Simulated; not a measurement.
# CaBr: single points about a listed cell

A set of self-consistent runs on CaBr under moves of single atoms, further strains and shifts, to map its energy surface near the listed cell.

Program: an electronic-structure code. Level of theory: DFT PBEsol, scalar-relativistic, plane waves, PAW. These are calculated values, not measurements.

## 1. The starting structure

Symmetry: P-6m2, No. 187, hexagonal system. Conventional cell: a = 3.917 Å, b = 3.917 Å, c = 4.341 Å, α = 90.00°, β = 90.00°, γ = 120.00°. Ca (site symmetry -6m2) is surrounded by 6 Br at 3.13 Å. Br (site symmetry -6m2) is surrounded by 6 Ca at 3.13 Å.

Coordinates:

```xyz
2
Lattice="3.9170 0.0000 0.0000 -1.9585 3.3922 0.0000 0.0000 0.0000 4.3410" Properties=species:S:1:pos:R:3 pbc="T T T"
Ca   -1.9585    3.3922    0.0000
Br    0.0000    2.2615    2.1705
```

The structure comes from the Materials Project (structure only).

## 2. A distortion of lower symmetry

Against the listed cell: strain xx, yy, zz, yz, xz, xy = -0.9, -1.5, +0.0, +0.0, +0.0, +2.0 %; atoms moved by 0.06 Å root mean square, at most 0.06 Å.

input.yaml reads:

```yaml
crystal:
  lattice:
    - [3.8829442871, 0.0783404476, 0.0]
    - [-1.8736273257, 3.3016782165, 0.0]
    - [0.0, 0.0, 4.3403828449]
  atoms:
    - { symbol: Ca, position: [0.0176680819, 0.0095501868, 0.0] }
    - { symbol: Br, position: [0.3156652481, 0.6571164832, 0.5] }
basis:
  ecutwfc: 420
kpoints:
  mp_grid: { grid: [10, 12, 8] }
hamiltonian:
  xc: pbesol
scf:
  occupations: { method: gaussian, width: 0.1 }
output:
  forces: true
  stress: true
  eigenvalues: true
```

## 3. A change within a subgroup

input.yaml reads:

```yaml
crystal:
  lattice:
    - [3.9815749107, -0.0004308725, 0.0]
    - [-1.9911606018, 3.4594191612, 0.0]
    - [0.0, 0.0, 4.4847656357]
  atoms:
    - { symbol: Ca, position: [-0.0419719009, -0.0330371038, 0.0] }
    - { symbol: Br, position: [0.3753052309, 0.6997037738, 0.5] }
basis:
  ecutwfc: 420
kpoints:
  mp_grid: { grid: [10, 10, 8] }
hamiltonian:
  xc: pbesol
scf:
  occupations: { method: gaussian, width: 0.1 }
output:
  forces: true
  stress: true
  eigenvalues: true
```

## 4. One atom moved

input.yaml reads:

```yaml
crystal:
  lattice:
    - [3.9170223818, 0.0, 0.0]
    - [-1.9585111909, 3.3922408898, 0.0]
    - [0.0, 0.0, 4.341034]
  atoms:
    - { symbol: Ca, position: [0.0, 0.0, 0.0] }
    - { symbol: Br, position: [0.429069316, 0.66666667, 0.5] }
basis:
  ecutwfc: 420
kpoints:
  mp_grid: { grid: [12, 12, 8] }
hamiltonian:
  xc: pbesol
scf:
  occupations: { method: gaussian, width: 0.1 }
output:
  forces: true
  stress: true
  eigenvalues: true
```

Before running it: what results should come out? Wanted: for each run, case; energy; pressure; largest force.

As calculated:

```
step                            case  energy (meV/atom)  pressure (GPa)  largest force (eV/Å)  gap on the mesh (eV)
   2  a distortion of lower symmetry               +0.0            -0.8                  0.11                  0.00
   3      a change within a subgroup             +39.1*            -2.0                  0.19                  0.00
   4                  one atom moved             +30.2*            -0.5                  0.36                  0.00
```

Energies are counted from step 2, with the smearing taken to zero; a star marks another k mesh, which can shift energies by itself, so starred rows don't rank against the others. A gap of 0.00 means none on the mesh at this level.

**Reading.** Among the distorted cells of the listed formula and level the largest force, 0.36 eV/Å, comes in step 4, shared by 2 atoms. The distorted cells of the listed formula and level show no gap on the mesh. The final runs have no spin polarisation, so no magnetic state was tried and one may lie lower.

Run times: 3 timed runs behind this (PBEsol single point; inputs of 2 atoms) took 11 to 16 s of wall time each, on one thread (processor not recorded). The program was a development build.
